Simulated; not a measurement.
# V2O5: a closer look at a trial structure, part 2 of 3

The task, for V2O5: see whether it has a gap, which orbitals make up the states near it and how charge is shared, tighten the relaxation and test it by its phonons.

DFT PBE, scalar-relativistic, plane waves, PAW. The steps go on from the part before.

### Step 3. A stricter relaxation, on the response runs' mesh and smearing

input.yaml reads:

```yaml
crystal:
  lattice:
    - [-3.1310080419, 3.3090382786, 2.3855831155]
    - [3.1310080419, -3.3090382786, 2.3855831155]
    - [3.1310080419, 3.3090382786, -2.3855831155]
  atoms:
    - { symbol: V, position: [0.5666287982, 0.5666287982, 0.0] }
    - { symbol: V, position: [0.9116191751, 0.4116191751, 0.5] }
    - { symbol: O, position: [0.7814333427, 0.5566640035, 0.7752306608] }
    - { symbol: O, position: [0.5671816348, 0.3586171021, 0.2085645327] }
    - { symbol: O, position: [0.1500525694, 0.3586171021, 0.7914354673] }
    - { symbol: O, position: [0.2445519447, 0.7445519447, 0.5] }
    - { symbol: O, position: [0.7814333427, 0.0062026819, 0.2247693392] }
basis:
  ecutwfc: 420
kpoints:
  mp_grid: { grid: [8, 8, 8] }
hamiltonian:
  xc: pbe
scf:
  occupations: { method: fixed }
output:
  forces: true
  stress: true
  eigenvalues: true
relax:
  adjacent_minimum: "off"
  f_tol: 0.001
  max_steps: 60
  cell: { stress_tol: 0.01 }
```

Launch:

```console
> dft run input.yaml --threads 1 --pin off --max-ram 2560MiB --backend cpu --events-out ev --progress --plain --runs-dir out
```

The log of the run:

```text
Warning: RAYON_NUM_THREADS=1 ignored (pool sized by the plan → 1); use --threads N
Engine: dft, x86_64-unknown-linux-gnu
Pseudopotentials: kind: paw
Pseudopotential: V, paw, valence charge 13, recommended cutoff 420 eV (normal), V.paw
Pseudopotential: O, paw, valence charge 6, recommended cutoff 420 eV (normal), O.paw
Functional definition: PBE
  parameter kappa = 0.804
  parameter beta = 0.06672455060314922
  exchange = pbe_x(kappa = kappa, mu = beta*pi^2/3)
  correlation = pbe_c(beta = beta)
Crystal: 7 atoms, lattice volume = 98.865 Å³
Basis set: ecut = 420 eV, 1935 PW (Γ), exchange–correlation on 72×72×72 points (8 copies of the dense FFT grid, shifted against one another)
Bands: 35, of which v1, the nominal top of the filled ones, is band 28 counted from 1 (27 counted from 0)
Symmetry: 4 space group operations
Space group: Imm2 (ITA 44), of the structure as read, at distance tolerance 4.6e-5 Å
k-points: 95 of 512 (time reversal used)
Non-local potential: V, projectors of the file, l = 0: 3, l = 1: 2, l = 2: 3, l = 3: 1
Non-local potential: O, projectors of the file, l = 0: 2, l = 1: 2, l = 2: 1
PAW form: soft (Blöchl's): semilocal exchange-correlation on the pseudo side does not see the compensation charge
PAW one-centre angular grid: V, 590 points (default); XC on 64 Gauss nodes
PAW one-centre angular grid: O, 110 points (default); XC on 64 Gauss nodes
Initial density: superposition of atomic densities (neutral atoms: chi_scale 0, normalization atom), corrected by the library's trained network
Initial wavefunctions: pseudopotential atomic-orbital guess
Functional: x = pbe(κ = 0.804, μ = 0.2195149727645171), c = pbe(β = 0.06672455060314922)
SCF iter   1: F=—  HF=-8665.806823 eV  |F-HF|=—  |Δ(HF+E_count)|=         —  Δρ=6.58e-3  dr2=3.98e-2  ethr=1.77e-3  ⟨swp⟩=3.4  Hψ=11128  notcnv=0  defer=183
preconditioner: auto → none  [insulator: Δε(μ)=1.283 eV  Ē_g=9.492 eV  n_scr=16 (ndim 8)  ℏωp=23.6 eV  f_vac=0.197  ε∞_Penn≈7.2]
SCF iter   2: F=—  HF=-8665.838667 eV  |F-HF|=—  |Δ(HF+E_count)|=   3.18e-2  Δρ=1.66e-2  dr2=3.26e-1  ethr=7.11e-5  ⟨swp⟩=2.9  Hψ=6924  notcnv=0  defer=461
SCF iter   3: F=—  HF=-8665.804894 eV  |F-HF|=—  |Δ(HF+E_count)|=   3.38e-2  Δρ=3.48e-3  dr2=1.40e-2  ethr=7.11e-5  ⟨swp⟩=3.0  Hψ=6076  notcnv=0  defer=475
SCF iter   4: F=—  HF=-8665.804523 eV  |F-HF|=—  |Δ(HF+E_count)|=   3.71e-4  Δρ=2.13e-3  dr2=5.87e-3  ethr=2.49e-5  ⟨swp⟩=2.7  Hψ=4903  notcnv=0  defer=475
SCF iter   5: F=—  HF=-8665.803882 eV  |F-HF|=—  |Δ(HF+E_count)|=   6.41e-4  Δρ=8.90e-4  dr2=7.72e-4  ethr=1.05e-5  ⟨swp⟩=2.0  Hψ=4734  notcnv=0  defer=475
SCF iter   6: F=—  HF=-8665.803808 eV  |F-HF|=—  |Δ(HF+E_count)|=   7.36e-5  Δρ=2.42e-4  dr2=1.93e-5  ethr=1.38e-6  ⟨swp⟩=2.1  Hψ=4628  notcnv=0  defer=463
SCF iter   7: F=—  HF=-8665.803825 eV  |F-HF|=—  |Δ(HF+E_count)|=   1.72e-5  Δρ=1.12e-4  dr2=8.00e-6  ethr=3.45e-8  ⟨swp⟩=2.0  Hψ=5785  notcnv=0  defer=111
SCF iter   8: F=—  HF=-8665.803828 eV  |F-HF|=—  |Δ(HF+E_count)|=   2.55e-6  Δρ=4.36e-5  dr2=9.42e-7  ethr=1.43e-8  ⟨swp⟩=2.0  Hψ=4638  notcnv=0  defer=111
SCF iter   9: F=-8665.803828 eV  HF=-8665.803828 eV  |F-HF|=9.63e-9  |Δ(HF+E_count)|=   5.89e-7  Δρ=1.16e-5  dr2=8.70e-8  ethr=1.79e-10  ⟨swp⟩=8.8  Hψ=16047  notcnv=0
SCF 1 converged in 9 iterations: F = -8665.803828 eV  dr2 = 8.70e-8
relax step   1: F+E_penalty+E_count = -8665.80382834 eV  Δ(F+E_penalty+E_count) = +0.000e0 eV  max|allowed force component| = 8.672e-3 eV/Å  Δτ_max = 0.0000 Å  P = -0.019 GPa  Ω = 98.865 Å³  (9 SCF iters, dr2 threshold 1.00e-7 eV, accepted)
Crystal: 7 atoms, lattice volume = 98.803 Å³
Basis set: ecut = 420 eV, 1931 PW (Γ), exchange–correlation on 72×72×72 points (8 copies of the dense FFT grid, shifted against one another)
Initial density: handed on by an earlier stage of this run
Initial wavefunctions: those handed on with the density
iter 1 solved again at ethr=2.65e-8 eV; its pass at ethr=3.10e-3 eV (dr2=1.49e-5 eV) is discarded
SCF iter   1: F=—  HF=-8665.804080 eV  |F-HF|=—  |Δ(HF+E_count)|=         —  Δρ=1.39e-4  dr2=1.33e-5  ethr=2.65e-8  ⟨swp⟩=2.3  Hψ=12941  notcnv=0  defer=119
preconditioner: auto → none  [insulator: Δε(μ)=1.260 eV  Ē_g=9.469 eV  n_scr=16 (ndim 8)  ℏωp=23.6 eV  f_vac=0.197  ε∞_Penn≈7.2]
SCF iter   2: F=—  HF=-8665.804098 eV  |F-HF|=—  |Δ(HF+E_count)|=   1.79e-5  Δρ=2.69e-4  dr2=8.09e-5  ethr=2.38e-8  ⟨swp⟩=2.6  Hψ=5763  notcnv=0  defer=119
SCF iter   3: F=—  HF=-8665.804086 eV  |F-HF|=—  |Δ(HF+E_count)|=   1.19e-5  Δρ=7.30e-5  dr2=5.16e-6  ethr=2.38e-8  ⟨swp⟩=2.2  Hψ=5655  notcnv=0  defer=119
SCF iter   4: F=—  HF=-8665.804088 eV  |F-HF|=—  |Δ(HF+E_count)|=   1.31e-6  Δρ=5.23e-5  dr2=3.44e-6  ethr=9.21e-9  ⟨swp⟩=2.0  Hψ=4522  notcnv=0  defer=119
SCF iter   5: F=—  HF=-8665.804087 eV  |F-HF|=—  |Δ(HF+E_count)|=   3.94e-7  Δρ=1.44e-5  dr2=1.32e-7  ethr=6.15e-9  ⟨swp⟩=2.0  Hψ=4198  notcnv=0  defer=119
SCF iter   6: F=—  HF=-8665.804087 eV  |F-HF|=—  |Δ(HF+E_count)|=   6.61e-9  Δρ=7.32e-6  dr2=2.78e-8  ethr=2.35e-10  ⟨swp⟩=2.0  Hψ=4626  notcnv=0  defer=119
SCF iter   7: F=-8665.804087 eV  HF=-8665.804087 eV  |F-HF|=1.35e-10  |Δ(HF+E_count)|=   4.72e-9  Δρ=3.22e-6  dr2=4.63e-9  ethr=8.39e-12  ⟨swp⟩=6.7  Hψ=16282  notcnv=0
SCF 2 converged in 7 iterations: F = -8665.804087 eV  dr2 = 4.63e-9
relax step   2: F+E_penalty+E_count = -8665.80408730 eV  Δ(F+E_penalty+E_count) = -2.590e-4 eV  max|allowed force component| = 6.917e-3 eV/Å  Δτ_max = 0.0011 Å  P = -0.003 GPa  Ω = 98.803 Å³  energy of the carried Pulay correction = +2.383e-4 eV  (7 SCF iters, dr2 threshold 4.70e-9 eV, accepted)
Crystal: 7 atoms, lattice volume = 98.679 Å³
Basis set: ecut = 420 eV, 1915 PW (Γ), exchange–correlation on 72×72×72 points (8 copies of the dense FFT grid, shifted against one another)
iter 1 solved again at ethr=1.08e-7 eV; its pass at ethr=3.10e-3 eV (dr2=6.05e-5 eV) is discarded
SCF iter   1: F=—  HF=-8665.804602 eV  |F-HF|=—  |Δ(HF+E_count)|=         —  Δρ=2.86e-4  dr2=5.41e-5  ethr=1.08e-7  ⟨swp⟩=2.9  Hψ=13636  notcnv=0  defer=475
preconditioner: auto → none  [insulator: Δε(μ)=1.257 eV  Ē_g=9.469 eV  n_scr=16 (ndim 8)  ℏωp=23.6 eV  f_vac=0.196  ε∞_Penn≈7.2]
SCF iter   2: F=—  HF=-8665.804637 eV  |F-HF|=—  |Δ(HF+E_count)|=   3.41e-5  Δρ=5.08e-4  dr2=2.83e-4  ethr=9.65e-8  ⟨swp⟩=2.2  Hψ=5762  notcnv=0  defer=224
SCF iter   3: F=—  HF=-8665.804606 eV  |F-HF|=—  |Δ(HF+E_count)|=   3.10e-5  Δρ=1.82e-4  dr2=3.09e-5  ethr=9.65e-8  ⟨swp⟩=2.0  Hψ=5691  notcnv=0  defer=196
SCF iter   4: F=—  HF=-8665.804604 eV  |F-HF|=—  |Δ(HF+E_count)|=   1.98e-6  Δρ=1.15e-4  dr2=1.45e-5  ethr=5.51e-8  ⟨swp⟩=2.0  Hψ=4479  notcnv=0  defer=146
SCF iter   5: F=—  HF=-8665.804603 eV  |F-HF|=—  |Δ(HF+E_count)|=   5.75e-7  Δρ=3.25e-5  dr2=9.93e-7  ethr=2.59e-8  ⟨swp⟩=2.0  Hψ=4365  notcnv=0  defer=157
SCF iter   6: F=—  HF=-8665.804600 eV  |F-HF|=—  |Δ(HF+E_count)|=   3.26e-6  Δρ=1.51e-5  dr2=7.42e-8  ethr=1.77e-9  ⟨swp⟩=2.0  Hψ=4523  notcnv=0  defer=142
SCF iter   7: F=—  HF=-8665.804600 eV  |F-HF|=—  |Δ(HF+E_count)|=   3.85e-8  Δρ=5.27e-6  dr2=1.58e-8  ethr=1.33e-10  ⟨swp⟩=2.0  Hψ=4679  notcnv=0  defer=142
SCF iter   8: F=-8665.804600 eV  HF=-8665.804600 eV  |F-HF|=7.82e-11  |Δ(HF+E_count)|=   4.50e-9  Δρ=2.13e-6  dr2=2.08e-9  ethr=5.34e-12  ⟨swp⟩=8.0  Hψ=17699  notcnv=0
SCF 3 converged in 8 iterations: F = -8665.804600 eV  dr2 = 2.08e-9
relax step   3: F+E_penalty+E_count = -8665.80459985 eV  Δ(F+E_penalty+E_count) = -5.125e-4 eV  max|allowed force component| = 4.490e-3 eV/Å  Δτ_max = 0.0021 Å  P = -0.013 GPa  Ω = 98.679 Å³  energy of the carried Pulay correction = +7.198e-4 eV  (8 SCF iters, dr2 threshold 2.99e-9 eV, accepted)
[... from here on, the SCF cycles and remarks between the steps are left out ...]
relax step   4: F+E_penalty+E_count = -8665.80481407 eV  Δ(F+E_penalty+E_count) = -2.142e-4 eV  max|allowed force component| = 1.994e-2 eV/Å  Δτ_max = 0.0009 Å  P = +0.082 GPa  Ω = 98.620 Å³  energy of the carried Pulay correction = +9.471e-4 eV  (9 SCF iters, dr2 threshold 1.26e-9 eV, rejected (line search))
relax step   5: F+E_penalty+E_count = -8665.80465298 eV  Δ(F+E_penalty+E_count) = -5.314e-5 eV  max|allowed force component| = 1.295e-3 eV/Å  Δτ_max = 0.0005 Å  P = +0.002 GPa  Ω = 98.666 Å³  energy of the carried Pulay correction = +7.702e-4 eV  (11 SCF iters, accepted)
relax step   6: F+E_penalty+E_count = -8665.80466337 eV  Δ(F+E_penalty+E_count) = -1.039e-5 eV  max|allowed force component| = 1.089e-3 eV/Å  Δτ_max = 0.0001 Å  P = -0.001 GPa  Ω = 98.663 Å³  energy of the carried Pulay correction = +7.806e-4 eV  (7 SCF iters, dr2 threshold 1.05e-10 eV, accepted)
relax step   7: F+E_penalty+E_count = -8665.80466108 eV  Δ(F+E_penalty+E_count) = +2.297e-6 eV  max|allowed force component| = 2.125e-4 eV/Å  Δτ_max = 0.0001 Å  P = -0.000 GPa  Ω = 98.664 Å³  energy of the carried Pulay correction = +7.782e-4 eV  (6 SCF iters, dr2 threshold 7.42e-11 eV, accepted)
relax step   8: F+E_penalty+E_count = -8665.80385380 eV  Δ(F+E_penalty+E_count) = +8.073e-4 eV  max|allowed force component| = 3.242e-4 eV/Å  Δτ_max = 0.0000 Å  P = -0.014 GPa  Ω = 98.664 Å³  stress off target by 2.45e-2 GPa  SCF on the basis re-selected at this cell (its energy is not comparable with the rows above)  (9 SCF iters)
relax step   9: F+E_penalty+E_count = -8665.80410909 eV  Δ(F+E_penalty+E_count) = -2.553e-4 eV  max|allowed force component| = 1.688e-3 eV/Å  Δτ_max = 0.0011 Å  P = -0.004 GPa  Ω = 98.600 Å³  energy of the carried Pulay correction = +2.485e-4 eV  (8 SCF iters, dr2 threshold 1.50e-9 eV, accepted)
relax step  10: F+E_penalty+E_count = -8665.80419427 eV  Δ(F+E_penalty+E_count) = -8.518e-5 eV  max|allowed force component| = 5.535e-4 eV/Å  Δτ_max = 0.0004 Å  P = +0.000 GPa  Ω = 98.578 Å³  energy of the carried Pulay correction = +3.331e-4 eV  (8 SCF iters, dr2 threshold 1.78e-10 eV, accepted)
iter 1 solved again at ethr=8.48e-8 eV; its pass at ethr=3.10e-3 eV (dr2=4.75e-5 eV) is discarded
SCF iter   1: F=—  HF=-8665.803866 eV  |F-HF|=—  |Δ(HF+E_count)|=         —  Δρ=9.45e-6  dr2=1.21e-8  ethr=8.48e-8  ⟨swp⟩=2.9  Hψ=18469  notcnv=0  defer=471
eigensolver tolerance schedule: the retry pair's looser diagonalisation over-reported the residual by 3911.11 of it (diagonalisation noise at 0.12 of the residual, at the tolerance the schedule requests for it); recorded, not acted on — ethr = c·dr2/N_el stays at c = 1.0e-1
preconditioner: auto → none  [insulator: Δε(μ)=1.252 eV  Ē_g=9.470 eV  n_scr=16 (ndim 8)  ℏωp=23.7 eV  f_vac=0.196  ε∞_Penn≈7.2]
SCF iter   2: F=—  HF=-8665.803875 eV  |F-HF|=—  |Δ(HF+E_count)|=   9.13e-6  Δρ=5.80e-6  dr2=2.07e-8  ethr=2.17e-11  ⟨swp⟩=3.0  Hψ=6310  notcnv=0  defer=138
SCF iter   3: F=—  HF=-8665.803875 eV  |F-HF|=—  |Δ(HF+E_count)|=   1.00e-8  Δρ=7.67e-6  dr2=5.63e-8  ethr=2.17e-11  ⟨swp⟩=2.0  Hψ=5388  notcnv=0  defer=138  recentre
SCF iter   4: F=—  HF=-8665.803875 eV  |F-HF|=—  |Δ(HF+E_count)|=   3.44e-9  Δρ=9.21e-7  dr2=3.34e-10  ethr=2.17e-11  ⟨swp⟩=2.0  Hψ=4679  notcnv=0  defer=138
SCF iter   5: F=—  HF=-8665.803875 eV  |F-HF|=—  |Δ(HF+E_count)|=  4.73e-10  Δρ=9.83e-7  dr2=1.27e-9  ethr=1.00e-12  ⟨swp⟩=2.0  Hψ=4730  notcnv=0  defer=138
SCF iter   6: F=—  HF=-8665.803875 eV  |F-HF|=—  |Δ(HF+E_count)|=  7.64e-11  Δρ=2.27e-7  dr2=3.86e-11  ethr=1.00e-12  ⟨swp⟩=2.0  Hψ=4359  notcnv=0  defer=138
SCF iter   7: F=—  HF=-8665.803875 eV  |F-HF|=—  |Δ(HF+E_count)|=    0.00e0  Δρ=1.11e-7  dr2=5.22e-12  ethr=1.00e-12  ⟨swp⟩=1.0  Hψ=3207  notcnv=0  defer=138
SCF iter   8: F=-8665.803875 eV  HF=-8665.803875 eV  |F-HF|=1.82e-12  |Δ(HF+E_count)|=  7.28e-12  Δρ=3.79e-8  dr2=1.04e-12  ethr=1.00e-12  ⟨swp⟩=10.5  Hψ=14341  notcnv=0
SCF 11 converged in 8 iterations: F = -8665.803875 eV  dr2 = 1.04e-12
relax step  11: F+E_penalty+E_count = -8665.80387465 eV  Δ(F+E_penalty+E_count) = +3.196e-4 eV  max|allowed force component| = 5.936e-4 eV/Å  Δτ_max = 0.0000 Å  P = -0.003 GPa  Ω = 98.578 Å³  stress off target by 8.52e-3 GPa  SCF on the basis re-selected at this cell (its energy is not comparable with the rows above)  (8 SCF iters)
basis re-selected at this cell: Δ(F+E_penalty+E_count) = +3.196e-4 eV, ΔP = -0.003 GPa vs the last step (what re-selecting the basis moved, of the pressure what is left beyond the Pulay correction that the steps carried, after the strain that the cell walked since its last selection, with what the two solves' SCF thresholds leave and, on support functions, any second-order correction that the steps lacked; it is no measure of the basis error at this ecutwfc). This SCF's stress stands 8.52e-3 GPa from its target on what of the cell is left free (relax.cell.stress_tol is 1.00e-2 GPa) and its largest allowed force component is 5.94e-4 eV/Å (relax.f_tol is 1.00e-3 eV/Å): within both
SCF converged after 8 iterations
Free energy (F): -8665.803875 eV
Harris-Foulkes:  -8665.803875 eV  (|F-HF|=1.82e-12)
Internal energy: -8665.803875 eV  (E = F + TS)
E sigma→0 (E₀):  -8665.803875 eV
Fermi energy:    3.485650 eV
--- Per-component energies (eV) ---
  E_band       = -764.741292
  E_kinetic    = 1540.015086
  E_local      = -5635.760821  (includes V_loc(G=0)·N_el)
  E_nonlocal   = 136.761056
  E_hartree    = 2276.074528
  E_xc         = -626.151032
  E_vxc        = -796.130386  (∫ρ·V_xc dr)
  E_paw        = -3007.852731  (= ΣΔE_a)
  E_vpaw       = -561.787938  (= ΣTr[D̂ρ^β])
  E_aug_tail   = 0.012656  (compensation charges beyond the density's cutoff)
  E_ewald      = -3348.902617
  E_smearing   = -0.000000  (= −TS)
  E_closure    = -0.000000  (closes the sum)
  Σ components = -8665.803875   (vs F -8665.803875, Δ=0.00e0)
--- Forces (eV/Å), atoms counted from 1 ---
  atom   1  V     -0.00000000     0.00000000     0.00059362
  atom   2  V     -0.00000000     0.00000000    -0.00040615
  atom   3  O      0.00013204     0.00000000    -0.00018506
  atom   4  O      0.00000000    -0.00004575    -0.00014112
  atom   5  O      0.00000000     0.00004575    -0.00014112
  atom   6  O     -0.00000000     0.00000000     0.00046493
  atom   7  O     -0.00013204     0.00000000    -0.00018506
  max |Σ_I F_I| component: 5.82e-8 eV/Å
--- Stress (GPa, compression-positive) ---
        0.000229       0.000000       0.000000
        0.000000      -0.000841       0.000000
        0.000000       0.000000      -0.008523
  P = ⅓ Tr σ = -0.0030 GPa (-0.030 kbar)
--- Band table (eV; the first three rows and the last of 95) ---
  k-point 0: bands = ["-60.9939", "-60.6415", "-35.0050", "-34.8573", "-34.8048", "-34.6179", "-34.5443", "-34.5363", "-13.8465", "-12.9271", "-12.8493", "-12.7441", "-12.7374", "-1.0656", "-0.7093", "-0.6363", "-0.4418", "-0.0848", "0.3681", "0.6890", "0.7846", "0.8542", "1.1485", "1.7422", "1.8819", "2.4511", "2.8373", "3.4856", "4.7375", "6.2634", "6.4895", "7.0343", "7.1185", "7.4306", "8.6358"]
  k-point 1: bands = ["-60.9939", "-60.6415", "-35.0051", "-34.8572", "-34.8040", "-34.6175", "-34.5454", "-34.5366", "-13.8118", "-12.9509", "-12.8470", "-12.7659", "-12.7325", "-1.1032", "-0.7691", "-0.6222", "-0.3945", "-0.0706", "0.2780", "0.7451", "0.8662", "0.9363", "1.2072", "1.6556", "1.8666", "2.3978", "2.8030", "3.4463", "4.8390", "6.2228", "6.4229", "7.1266", "7.2335", "7.3728", "8.2911"]
  k-point 2: bands = ["-60.9939", "-60.6415", "-35.0053", "-34.8568", "-34.8020", "-34.6164", "-34.5483", "-34.5374", "-13.7135", "-13.0308", "-12.8472", "-12.7921", "-12.7333", "-1.1906", "-0.8762", "-0.5403", "-0.3300", "-0.0749", "0.2061", "0.8225", "0.9269", "1.2189", "1.3260", "1.3609", "1.9389", "2.2925", "2.7323", "3.3091", "5.0779", "6.1852", "6.3322", "7.1377", "7.2516", "7.4909", "8.0106"]
  k-point 94: bands = ["-60.9939", "-60.6415", "-35.0052", "-34.8585", "-34.8066", "-34.6181", "-34.5430", "-34.5356", "-13.4301", "-13.2170", "-12.9470", "-12.7749", "-12.7537", "-1.1067", "-0.6779", "-0.6770", "-0.5958", "0.0967", "0.4862", "0.5049", "0.8731", "0.8751", "1.2201", "1.5514", "1.9900", "2.4462", "2.8074", "2.8768", "5.9080", "5.9492", "6.2978", "7.0272", "7.2846", "7.4292", "8.5484"]
--- Relaxed structure (9 steps of the walk, 8 accepted, 2 SCFs on fresh bases) ---
  F+E_penalty+E_count = -8665.80387465 eV   max|allowed force component| = 5.936e-4 eV/Å   (the final SCF, on the basis selected at the relaxed cell)
  cell:  # Å, volume = 98.5784 Å³
    - [-3.133196722057652, 3.307968907915283, 2.3777850259929587]
    - [3.133196722057652, -3.307968907915283, 2.3777850259929587]
    - [3.133196722057652, 3.307968907915283, -2.3777850259929587]
  atoms:
    - { symbol: V, position: [0.5664625620267494, 0.5664625620267494, 7.226712198315996e-20] }
    - { symbol: V, position: [0.9114836652797466, 0.41148366527974656, 0.5] }
    - { symbol: O, position: [0.7819616859894313, 0.5574617757794547, 0.7755000897900233] }
    - { symbol: O, position: [0.5665071169681504, 0.35775817662973197, 0.20874894033841848] }
    - { symbol: O, position: [0.1490092362913137, 0.3577581766297321, 0.7912510596615816] }
    - { symbol: O, position: [0.24551485505517737, 0.7455148550551772, 0.49999999999999994] }
    - { symbol: O, position: [0.7819616859894312, 0.006461596199407893, 0.22449991020997667] }
```

It took 1.7 min on 1 thread of AMD EPYC 9R45 (Zen 5), shared host; peak memory 0.69 GiB.

Relaxation path:

| step | energy from step 1 (eV/cell) | largest force component (eV/Å) | pressure (GPa) | volume (Å³) |
| --- | --- | --- | --- | --- |
| 1 | 0.0000 | 0.0087 | -0.02 | 98.86 |
| 2 | -0.0003 | 0.0069 | 0.00 | 98.80 |
| 3 | -0.0008 | 0.0045 | -0.01 | 98.68 |
| 4 | -0.0010 | 0.0199 | 0.08 | 98.62 |
| 5 | -0.0008 | 0.0013 | 0.00 | 98.67 |
| 6 | -0.0008 | 0.0011 | 0.00 | 98.66 |
| 7 | -0.0008 | 0.0002 | 0.00 | 98.66 |
| 8 | 0.0000 | 0.0003 | -0.01 | 98.66 |
| 9 | -0.0003 | 0.0017 | 0.00 | 98.60 |
| 10 | -0.0004 | 0.0006 | 0.00 | 98.58 |
| 11 | 0.0000 | 0.0006 | 0.00 | 98.58 |

Step 1 is the start. Steps 8, 11 each repeat the geometry before them on a plane-wave basis chosen anew, so the energy can jump there without any move. Step 4 was tried and not accepted.

Lengths and angles in the start's conventional setting:

|  | before | after | change |
| --- | --- | --- | --- |
| a (Å) | 6.262 | 6.266 | +0.1 % |
| b (Å) | 6.618 | 6.616 | 0.0 % |
| c (Å) | 4.771 | 4.756 | -0.3 % |
| volume (Å³/atom) | 14.12 | 14.08 | -0.3 % |
| shortest distance (Å) | 1.588 | 1.589 | 0.0 % |
| space group (0.01 Å) | Imm2 | Imm2 | same |

The run keeps the 4 symmetry operations of the start, so it could not have lowered the symmetry.

(Continued in part 3 of 3.)
